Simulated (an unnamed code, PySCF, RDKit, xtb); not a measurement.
**BNHOF+: from the formula to a structure**

Task: start from the formula BNHOF+ (charge +1, odd number of electrons), draw up candidate structures, narrow them down in stages, and characterise the one that lies lowest at 298.15 K.

The funnel: GFN2-xTB relaxations, single points with a density functional, relaxations at B3LYP/6-31G*, harmonic vibrations, and a last energy at a higher level. All values are calculated.

3 further runs of the same task are left out: 3 set aside as unsound or not needed.

### Step 1. Candidates

A program enumerates the bonding patterns with one Lewis structure each (two rings at most, one unusual centre or charged pair), with their diastereomers. O–O, O–halogen and N–halogen bonds and N–N–N chains are not drawn. That gives 5 candidates.

```tsv
label	SMILES	spin
c085	O=[NH+][B]F	doublet
c283	O[N][B+]F	doublet
c622	[N]=[O+]BF	doublet
c794	[NH]O[B+]F	doublet
c994	FB1[N][OH+]1	doublet
```

Candidates are built by distance geometry, with a force field where one applies, in up to four conformers (letters a to d). 6 starts with atoms placed at random are added, to find patterns that the rules miss.

### Step 2. Search with GFN2-xTB

All 11 starts are relaxed the same way. One of them, c794a (enumerated, embedded by distance geometry and UFF), in full:

start.xyz

```xyz
5
c794a
B      0.297785     0.531758     0.026579
F      2.745460     0.115842    -0.690218
N     -0.412398    -0.870497    -1.784053
O     -0.015172    -0.088148    -0.786489
H      0.409715    -1.350779    -2.194263
```

Command:

```sh
$ xtb start.xyz --gfn 2 --opt --chrg 1 --uhf 1
```

The program printed (excerpt; [...] marks lines left out):

```text
* xtb version 6.7.1
[...]
          :  # basis functions                  17          :
[...]
          :  # electrons                        21          :
[...]
          :  Hamiltonian                  GFN2-xTB          :
[...]
          :  net charge                          1          :
          :  unpaired electrons                  1          :
[...]
   *** convergence criteria satisfied after 57 iterations ***
[...]
   *** GEOMETRY OPTIMIZATION CONVERGED AFTER 26 ITERATIONS ***
[...]
   *** convergence criteria satisfied after 3 iterations ***
[...]
         ::                     SUMMARY                     ::
         :::::::::::::::::::::::::::::::::::::::::::::::::::::
         :: total energy             -12.887172438067 Eh    ::
         :: gradient norm              0.000548130032 Eh/a0 ::
         :: HOMO-LUMO gap              5.272378958980 eV    ::
         ::.................................................::
         :: SCC energy               -12.984026869896 Eh    ::
         :: -> isotropic ES            0.173183682474 Eh    ::
         :: -> anisotropic ES          0.000150282810 Eh    ::
         :: -> anisotropic XC          0.010701024145 Eh    ::
         :: -> dispersion             -0.001220744544 Eh    ::
         :: repulsion energy           0.096854431829 Eh    ::
         :: add. restraining           0.000000000000 Eh    ::
         :: total charge               1.000000000000 e     ::
         :::::::::::::::::::::::::::::::::::::::::::::::::::::
[...]
        11        1.0034           -0.6737937             -18.3349 (HOMO)
        12                         -0.4800373             -13.0625 (LUMO)
[...]
     #   Z          covCN         q      C6AA      α(0)
     1   5          1.513     0.557    31.876    11.897
     2   9          0.722     0.022     9.182     3.578
     3   7          1.783     0.019    21.582     6.880
     4   8          1.711     0.125    12.971     4.863
     5   1          0.859     0.277     0.785     1.388
[...]
     #   Z sym  total        # sym  WBO       # sym  WBO       # sym  WBO
 ---------------------------------------------------------------------------
     1   5      3.371 --     4      1.684     2      1.413     3      0.240
     2   9      1.589 --     1      1.413     4      0.107
     3   7      2.403 --     4      1.217     5      0.883     1      0.240
     4   8      3.007 --     1      1.684     3      1.217     2      0.107
     5   1      0.923 --     3      0.883
 ---------------------------------------------------------------------------
[...]
molecular dipole:
                 x           y           z       tot (Debye)
 q only:        1.374      -0.637      -2.054
   full:        1.654      -0.761      -2.172       7.204
molecular quadrupole (traceless):
[...]
          | TOTAL ENERGY              -12.887172438067 Eh   |
          | GRADIENT NORM               0.000548130032 Eh/α |
          | HOMO-LUMO GAP               5.272378958980 eV   |
           -------------------------------------------------
[...]
```

### Step 3. Distinct minima at GFN2-xTB

10 of the 11 relaxations converged; 2 ended on a minimum already found. 8 distinct structures remain:

```tsv
label	start	SMILES after	spin	energy (kcal/mol)	note
c283a	drawn and random	O[N][B+]F	doublet	0.0	
c794a	drawn	[NH]O[B+]F	doublet	14.5	
c622a	drawn and random	[N]=[O+]BF	doublet	33.9	
c085a	drawn	O=[NH+][B]F	doublet	35.3	
c994a	drawn	FB1[N][OH+]1	doublet	40.8	
c261	random	[NH][B][O][F] ‡	doublet	69.2	
c193	random	[FH].[N][B][O] ‡	doublet	123.0	fell apart
c138	random	[F][O]1[B][NH]1 ‡	doublet	125.4	loosely bound
```

‡ marks the bonded skeleton alone, with all bonds drawn single: no Lewis structure was assigned that passes a check against the bond lengths.

GFN2-xTB has no spin polarisation, so it can't rank spin states and is rough for open shells.

### Step 4. Second filter: single points

A choice of the minima (the low ones first, few conformers of a pattern, up to a cap) and the lowest that fell apart get a single point at r2SCAN-D4/def2-SVP on the tight-binding geometry, and one at HF/STO-3G for comparison. The first, c283a:

input.yaml

```yaml
basis:
  gaussian:
    orbitals: def2-SVP
crystal:
  periodic: [false, false, false]
  atoms:
    - {symbol: B, position_ang: [0.378248, -0.630897, -0.804532]}
    - {symbol: F, position_ang: [1.520809, -0.743013, -0.323241]}
    - {symbol: N, position_ang: [-0.741619, -0.359503, -1.368122]}
    - {symbol: O, position_ang: [-1.929672, -0.385189, -1.788170]}
    - {symbol: H, position_ang: [-2.180324, 0.412500, -2.332707]}
total_charge: 1
magnetization:
  spin_polarized: true
  initial_magnetization: 1
hamiltonian:
  xc: r2scan
  dispersion: d4
scf:
  lower_state_search: "off"
```

Command:

```sh
$ dft run input.yaml --threads 1 --pin off --max-ram 2610MiB --events-out events.jsonl --progress --plain --runs-dir runs
```

The program printed (excerpt; [...] marks lines left out):

```text
Warning: RAYON_NUM_THREADS=1 ignored (pool sized by the plan → 1); use --threads N
Functional definition: r2SCAN
  name "r2SCAN"
[...]
675 factors; their error is unknown
[...]
mean field -6927.32369314 eV, -254.5744502143 hartree, gradient 2.7e-6 eV, S^2 0.752821; 0 other end points of the search recorded, 0 dependent functions left out
reference -6927.32370137 eV, -254.5744505169 hartree; 15, 14 occupied and 46, 47 virtual orbitals, 675 factors
Total energy: -6927.33539627 eV, -254.5748802965 hartree
Checks for a lower state left out: stability, starts, cluster_reference, orbital_swaps, neighbouring_geometries, increment
```

Run time: 2.5 s. Hardware: 1 thread of Arm Neoverse V1, shared host.

Relative energies in kcal/mol, each column from its lowest structure that stays in one piece:

```tsv
label	SMILES	spin	GFN2-xTB	HF/STO-3G	r2SCAN-D4/def2-SVP
c283a	O[N][B+]F	doublet	0.0	15.2	0.0
c794a	[NH]O[B+]F	doublet	14.5	0.0	8.2
c085a	O=[NH+][B]F	doublet	35.3	3.8	8.3
c622a	[N]=[O+]BF	doublet	33.9	19.8	26.8
c193	[FH].[N][B][O] ‡	doublet	123.0	95.2	95.4
```

‡ marks the bonded skeleton alone, with all bonds drawn single: no Lewis structure was assigned that passes a check against the bond lengths.

### Step 5. Third filter: density-functional geometries

3 candidates are relaxed at B3LYP/6-31G* (chosen among the lowest in one piece). The first, c283a:

input.yaml

```yaml
crystal:
  periodic: [false, false, false]
  atoms:
    - {symbol: B, position_ang: [0.378248, -0.630897, -0.804532]}
    - {symbol: F, position_ang: [1.520809, -0.743013, -0.323241]}
    - {symbol: "N", position_ang: [-0.741619, -0.359503, -1.368122]}
    - {symbol: O, position_ang: [-1.929672, -0.385189, -1.788170]}
    - {symbol: H, position_ang: [-2.180324, 0.412500, -2.332707]}
basis:
  gaussian: {orbitals: 6-31G_st_-spherical.json}
total_charge: 1
magnetization: {spin_polarized: true, initial_magnetization: 1}
hamiltonian: {xc: {name: B3LYP}}
relax: {f_tol: 0.003}
```

The basis set 6-31G* is read from a file made from the Basis Set Exchange's data (not shown).

Command:

```sh
$ dft run input.yaml --threads 1 --pin off --max-ram 2610MiB --events-out events.jsonl --progress --plain --runs-dir runs
```

The program printed (excerpt; [...] marks lines left out):

```text
Warning: RAYON_NUM_THREADS=1 ignored (pool sized by the plan → 1); use --threads N
[...]
Functional definition: B3LYP
  name "B3LYP"
[...]
618 factors; integrals over basis functions are off by at most 3.7e-4 eV
[...]
mean field -6935.75641536 eV, -254.8843470398 hartree, gradient 5.1e-5 eV, S^2 0.752180; 2 other end points of the search recorded, 0 dependent functions left out
[...]
reference -6935.75655291 eV, -254.8843520948 hartree; 15, 14 occupied and 43, 44 virtual orbitals, 618 factors
relax step   1: F+E_penalty+E_count = -6935.75641536 eV  Δ(F+E_penalty+E_count) = +0.000e0 eV  max|allowed force component| = 7.359e-1 eV/Å  Δτ_max = 0.0000 Å  (40 SCF iters, accepted)
[...]
relax step   3: F+E_penalty+E_count = -6935.80875756 eV  Δ(F+E_penalty+E_count) = -2.636e-2 eV  max|allowed force component| = 3.617e-1 eV/Å  Δτ_max = 0.0427 Å  (35 SCF iters, accepted)
[...]
618 factors; integrals over basis functions are off by at most 3.9e-4 eV
[...]
mean field -6935.93779448 eV, -254.8910125995 hartree, gradient 1.6e-5 eV, S^2 0.752391; 3 other end points of the search recorded, 0 dependent functions left out
[...]
reference -6935.93793341 eV, -254.8910177053 hartree; 15, 14 occupied and 43, 44 virtual orbitals, 618 factors
Total energy: -6935.93793341 eV, -254.8910177053 hartree
Atom 0 at     0.362460    -0.610520    -0.821949 Å, force    -0.001573    -0.000453    -0.000327 eV/Å
Atom 1 at     1.444550    -0.891426    -0.266751 Å, force     0.001408     0.000187     0.000414 eV/Å
Atom 2 at    -0.630033    -0.036832    -1.510724 Å, force     0.000015    -0.000098     0.000060 eV/Å
Atom 3 at    -1.844586    -0.430655    -1.731047 Å, force     0.000656    -0.000113     0.000305 eV/Å
Atom 4 at    -2.284949     0.263330    -2.286301 Å, force    -0.000506     0.000476    -0.000453 eV/Å
Dipole moment:    -0.324495     0.155703    -0.207092 e Å
```

Wall time 31 s (1 thread of Arm Neoverse V1, shared host).

Energy change by step (eV): 0.0000, -0.0260, -0.0523, -0.0860, -0.1495, -0.1768, -0.1812, -0.1809, -0.1814, -0.1814, -0.1814.

After the run. Bond lengths: B1–F2 1.248 Å, B1–N3 1.337 Å, N3–O4 1.296 Å, O4–H5 0.992 Å. Angles: F2–B1–N3 165.7°, B1–N3–O4 130.8°, N3–O4–H5 107.4°.

### Step 6. After refinement

```tsv
label	spin	r2SCAN-D4/def2-SVP (kcal/mol)	B3LYP/6-31G*, relaxed (kcal/mol)	time	note
c085a	doublet	8.3	0.0	49 s	rearranged to [F][B]1[NH][O]1 ‡
c794a	doublet	8.2	16.9	31 s	
c283a	doublet	0.0	17.7	31 s
```

‡ marks the bonded skeleton alone, with all bonds drawn single: no Lewis structure was assigned that passes a check against the bond lengths.

c085a: Bond lengths: B1–F2 1.261 Å, B1–N3 1.415 Å, B1–O4 1.416 Å, N3–O4 1.392 Å, N3–H5 1.027 Å. Angles: F2–B1–N3 153.9°, F2–B1–O4 147.2°, N3–B1–O4 58.9°, B1–N3–O4 60.6°, B1–O4–N3 60.5°, B1–N3–H5 179.3°, O4–N3–H5 120.2°.

c794a: Bond lengths: B1–F2 1.245 Å, B1–O4 1.259 Å, N3–O4 1.447 Å, N3–H5 1.039 Å. Angles: F2–B1–O4 173.8°, B1–O4–N3 131.9°, O4–N3–H5 98.6°.

c283a: Bond lengths: B1–F2 1.248 Å, B1–N3 1.337 Å, N3–O4 1.296 Å, O4–H5 0.992 Å. Angles: F2–B1–N3 165.7°, B1–N3–O4 130.8°, N3–O4–H5 107.4°.

### Step 7. Vibrations and thermal terms

The lowest few in one piece go on as finalists. Harmonic vibrations at B3LYP/6-31G* test each finalist and give the zero-point energy and the thermal terms. The first, c085a:

input.yaml

```yaml
crystal:
  periodic: [false, false, false]
  atoms:
    - {symbol: B, position_ang: [0.409708, -0.071413, -0.457674]}
    - {symbol: F, position_ang: [0.263486, 0.682413, 0.542186]}
    - {symbol: "N", position_ang: [0.870586, -0.382001, -1.759057]}
    - {symbol: O, position_ang: [0.160414, -1.338303, -1.039071]}
    - {symbol: H, position_ang: [1.210328, -0.595237, -2.704880]}
basis:
  gaussian:
    orbitals: 6-31G_st_-spherical.json
hamiltonian:
  xc: {name: B3LYP}
total_charge: 1
magnetization:
  spin_polarized: true
  initial_magnetization: 1
phonons: {}
scf:
  lower_state_search: off
```

The basis set 6-31G* is read from a file made from the Basis Set Exchange's data (not shown).

Command:

```sh
$ dft run input.yaml --threads 1 --pin off --max-ram 2610MiB --events-out events.jsonl --progress --plain --runs-dir runs
```

The program printed (excerpt; [...] marks lines left out):

```text
Warning: RAYON_NUM_THREADS=1 ignored (pool sized by the plan → 1); use --threads N
[... 2 set-up lines as earlier in the session ...]
[...]
621 factors; integrals over basis functions are off by at most 3.0e-4 eV
[...]
mean field -6936.70522694 eV, -254.9192152222 hartree, gradient 7.3e-6 eV, S^2 0.758251; 0 other end points of the search recorded, 0 dependent functions left out
[...]
reference -6936.70535591 eV, -254.9192199618 hartree; 15, 14 occupied and 43, 44 virtual orbitals, 621 factors
[...]
621 factors; integrals over basis functions are off by at most 3.0e-4 eV
mean field -6936.70519489 eV, -254.9192140444 hartree, gradient 1.3e-6 eV, S^2 0.758251; 0 other end points of the search recorded, 0 dependent functions left out
[...]
reference -6936.70532385 eV, -254.9192187838 hartree; 15, 14 occupied and 43, 44 virtual orbitals, 621 factors
[...]
621 factors; integrals over basis functions are off by at most 3.0e-4 eV
[...]
mean field -6936.70511684 eV, -254.9192111762 hartree, gradient 1.5e-6 eV, S^2 0.758255; 0 other end points of the search recorded, 0 dependent functions left out
[...]
reference -6936.70524586 eV, -254.9192159177 hartree; 15, 14 occupied and 43, 44 virtual orbitals, 621 factors
Total energy: -6936.70535591 eV, -254.9192199618 hartree
Atom 0 at     0.409708    -0.071413    -0.457674 Å, force    -0.000221    -0.000774    -0.000192 eV/Å
Atom 1 at     0.263486     0.682413     0.542186 Å, force     0.000068     0.000573     0.000411 eV/Å
Atom 2 at     0.870586    -0.382001    -1.759057 Å, force     0.000607     0.000492    -0.001142 eV/Å
Atom 3 at     0.160414    -1.338303    -1.039071 Å, force    -0.000583    -0.000594     0.000786 eV/Å
Atom 4 at     1.210328    -0.595237    -2.704880 Å, force     0.000129     0.000303     0.000136 eV/Å
Dipole moment:     0.281474    -0.040598    -0.661443 e Å
Vibrations: 286.81 413.42 451.48 685.74 801.41 1133.28 1203.06 1846.73 3482.57 cm⁻¹, zero-point energy 0.638798 eV
Checks for a lower state left out: stability, starts, cluster_reference, orbital_swaps, neighbouring_geometries, increment
```

Wall time 43 s (1 thread of Arm Neoverse V1, shared host).

### Step 8. Zero-point energy and free-energy terms

At 298.15 K and 1 atm, ideal gas, rigid rotor and harmonic oscillator:

```tsv
label	SMILES	spin	point group	lowest mode (cm⁻¹)	zero-point (kcal/mol)	G − E (kcal/mol)
c085a	[F][B]1[NH][O]1 ‡	doublet	Cs	287	14.7	-2.0
c794a	[NH]O[B+]F	doublet	Cs	148	14.3	-2.7
c283a	O[N][B+]F	doublet	Cs	205	15.3	-1.4
```

‡ marks the bonded skeleton alone, with all bonds drawn single: no Lewis structure was assigned that passes a check against the bond lengths.

### Step 9. The final energy

Single points at CCSD(T)/def2-SVP + MP2/def2-TZVPP - MP2/def2-SVP on the refined geometries decide the order.

c085a, CCSD(T)/def2-SVP:

input.yaml, as its differences from that of step 7:

```diff
@@ -10,6 +10,9 @@
   gaussian:
-    orbitals: 6-31G_st_-spherical.json
-hamiltonian:
-  xc: {name: B3LYP}
+    orbitals: def2-SVP
+correlation:
+  method: ccsd_t
+  frozen_orbitals: {B: 1, "N": 1, F: 1, H: 0, O: 1}
 total_charge: 1
+scf:
+  omitted_lower_state_checks: [cluster_reference]
 magnetization:
@@ -17,4 +20 @@
   initial_magnetization: 1
-phonons: {}
-scf:
-  lower_state_search: off
```

Command:

```sh
$ dft run input.yaml --threads 1 --pin off --max-ram 2610MiB --events-out events.jsonl --progress --plain --runs-dir runs
```

The program printed (excerpt; [...] marks lines left out):

```text
Warning: RAYON_NUM_THREADS=1 ignored (pool sized by the plan → 1); use --threads N
Functional definition: HF
  name "HF"
[...]
594 factors; integrals over basis functions are off by at most 9.6e-4 eV
[...]
mean field -6897.92116704 eV, -253.4939273099 hartree, gradient 2.0e-6 eV, S^2 0.787602; 0 other end points of the search recorded, 0 dependent functions left out
4 core orbitals not correlated: weight in the atoms' cores, before any rotation towards them, 1.000 or more for the frozen orbitals, at most 0.000 for the correlated occupied ones
reference -6897.92116704 eV, -253.4939273099 hartree; 11, 10 occupied and 46, 47 virtual orbitals, 594 factors
second order -15.98429173 eV of doubles, -0.00000000 eV of singles
cycle   1  -15.76613404 eV  change    2.2e-1 eV  update   1.1e-1
[...]
cycle  12  -16.35849378 eV  change   -4.4e-6 eV  update   6.8e-6
perturbative correction -0.48446013 eV, -0.0178035815 hartree
Total energy: -6914.76412096 eV, -254.1128944498 hartree
Checks for a lower state left out: cluster_reference
```

It took 6 s on 1 thread of Arm Neoverse V1, shared host.

### Step 10. c085a at MP2/def2-TZVPP

input.yaml

```yaml
crystal:
  periodic: [false, false, false]
  atoms:
    - {symbol: B, position_ang: [0.409708, -0.071413, -0.457674]}
    - {symbol: F, position_ang: [0.263486, 0.682413, 0.542186]}
    - {symbol: "N", position_ang: [0.870586, -0.382001, -1.759057]}
    - {symbol: O, position_ang: [0.160414, -1.338303, -1.039071]}
    - {symbol: H, position_ang: [1.210328, -0.595237, -2.704880]}
basis:
  gaussian: {orbitals: def2-TZVPP}
total_charge: 1
magnetization: {spin_polarized: true, initial_magnetization: 1}
correlation: {method: mp2, frozen_orbitals: {B: 1, "N": 1, F: 1, H: 0, O: 1}}
```

Command:

```sh
$ dft run input.yaml --threads 1 --pin off --max-ram 2610MiB --events-out events.jsonl --progress --plain --runs-dir runs
```

The program printed:

```text
Warning: RAYON_NUM_THREADS=1 ignored (pool sized by the plan → 1); use --threads N
[... 2 set-up lines as earlier in the session ...]
  exchange = exact_x
  correlation = 0
889 factors; integrals over basis functions are off by at most 9.4e-4 eV
mean field evaluation 1: about -6902.4123 eV, gradient 3.6e1 eV
mean field evaluation 2: about -6902.4160 eV, gradient 3.6e1 eV
mean field evaluation 4: about -6906.4655 eV, gradient 3.4e0 eV
mean field evaluation 8: about -6906.5484 eV, gradient 3.0e-1 eV
mean field -6906.55062612 eV, -253.8110540818 hartree, gradient 3.8e-6 eV, S^2 0.789789; 0 other end points of the search recorded, 0 dependent functions left out
4 core orbitals not correlated: weight in the atoms' cores, before any rotation towards them, 1.000 or more for the frozen orbitals, at most 0.000 for the correlated occupied ones
reference -6906.55062612 eV, -253.8110540818 hartree; 11, 10 occupied and 123, 124 virtual orbitals, 889 factors
second order -20.07227718 eV of doubles, -0.00000000 eV of singles
Total energy: -6926.62290330 eV, -254.5486966625 hartree
```

It took 2.9 s on 1 thread of Arm Neoverse V1, shared host.

### Step 11. c794a at CCSD(T)/def2-SVP

input.yaml

```yaml
crystal:
  periodic: [false, false, false]
  atoms:
    - {symbol: B, position_ang: [1.366234, 0.203574, -0.486836]}
    - {symbol: F, position_ang: [2.069749, 0.897510, 0.270421]}
    - {symbol: N, position_ang: [-0.635215, -0.743081, -1.586939]}
    - {symbol: O, position_ang: [0.770232, -0.551182, -1.299610]}
    - {symbol: H, position_ang: [-0.545609, -1.468646, -2.325480]}
basis:
  gaussian:
    orbitals: def2-SVP
total_charge: 1
magnetization:
  spin_polarized: true
  initial_magnetization: 1
correlation:
  method: ccsd_t
  frozen_orbitals: {B: 1, "N": 1, F: 1, H: 0, O: 1}
scf:
  omitted_lower_state_checks: [cluster_reference]
```

Command:

```sh
$ dft run input.yaml --threads 1 --pin off --max-ram 2610MiB --events-out events.jsonl --progress --plain --runs-dir runs
```

The program printed (excerpt; [...] marks lines left out):

```text
Warning: RAYON_NUM_THREADS=1 ignored (pool sized by the plan → 1); use --threads N
[... 2 set-up lines as earlier in the session ...]
[...]
595 factors; integrals over basis functions are off by at most 8.5e-4 eV
[...]
mean field -6897.83300984 eV, -253.4906875924 hartree, gradient 4.0e-6 eV, S^2 0.759908; 0 other end points of the search recorded, 0 dependent functions left out
4 core orbitals not correlated: weight in the atoms' cores, before any rotation towards them, 1.000 or more for the frozen orbitals, at most 0.000 for the correlated occupied ones
reference -6897.83300984 eV, -253.4906875924 hartree; 11, 10 occupied and 46, 47 virtual orbitals, 595 factors
second order -15.12659341 eV of doubles, -0.00000000 eV of singles
cycle   1  -15.13016783 eV  change   -3.6e-3 eV  update   1.1e-1
[...]
cycle  12  -15.68365595 eV  change   -1.2e-5 eV  update   1.1e-5
perturbative correction -0.42281975 eV, -0.0155383393 hartree
Total energy: -6913.93948554 eV, -254.0825896571 hartree
Checks for a lower state left out: cluster_reference
```

Wall time 6 s (1 thread of Arm Neoverse V1, shared host).

### Step 12. Free energies and the winner

Energies in kcal/mol from c085a; G adds the thermal terms to the CCSD(T)/def2-SVP + MP2/def2-TZVPP - MP2/def2-SVP energy.

```tsv
label	SMILES	spin	B3LYP/6-31G*	HF/def2-SVP	MP2/def2-SVP	CCSD(T)/def2-SVP + MP2/def2-TZVPP - MP2/def2-SVP	G	share at equilibrium	T1
c085a	[F][B]1[NH][O]1 ‡	doublet	0.0	0.0	0.0	0.0	0.0	100.0 %	0.019
c794a	[NH]O[B+]F	doublet	16.9	2.0	21.8	19.3	18.5	< 0.1 %	0.018
c283a	O[N][B+]F	doublet	17.7	18.0	23.9	21.5	22.0	< 0.1 %	0.025
```

‡ marks the bonded skeleton alone, with all bonds drawn single: no Lewis structure was assigned that passes a check against the bond lengths.

Lowest found: c085a, `[F][B]1[NH][O]1` ‡, a doublet of point group Cs. Bond lengths: B1–F2 1.261 Å, B1–N3 1.415 Å, B1–O4 1.416 Å, N3–O4 1.392 Å, N3–H5 1.027 Å. Angles: F2–B1–N3 153.9°, F2–B1–O4 147.2°, N3–B1–O4 58.9°, B1–N3–O4 60.6°, B1–O4–N3 60.5°, B1–N3–H5 179.3°, O4–N3–H5 120.2°.

```xyz
5

B     0.4097   -0.0714   -0.4577
F     0.2635    0.6824    0.5422
N     0.8706   -0.3820   -1.7591
O     0.1604   -1.3383   -1.0391
H     1.2103   -0.5952   -2.7049
```

‡ marks the bonded skeleton alone, with all bonds drawn single: no Lewis structure was assigned that passes a check against the bond lengths.

(Continued in part 2 of 2.)
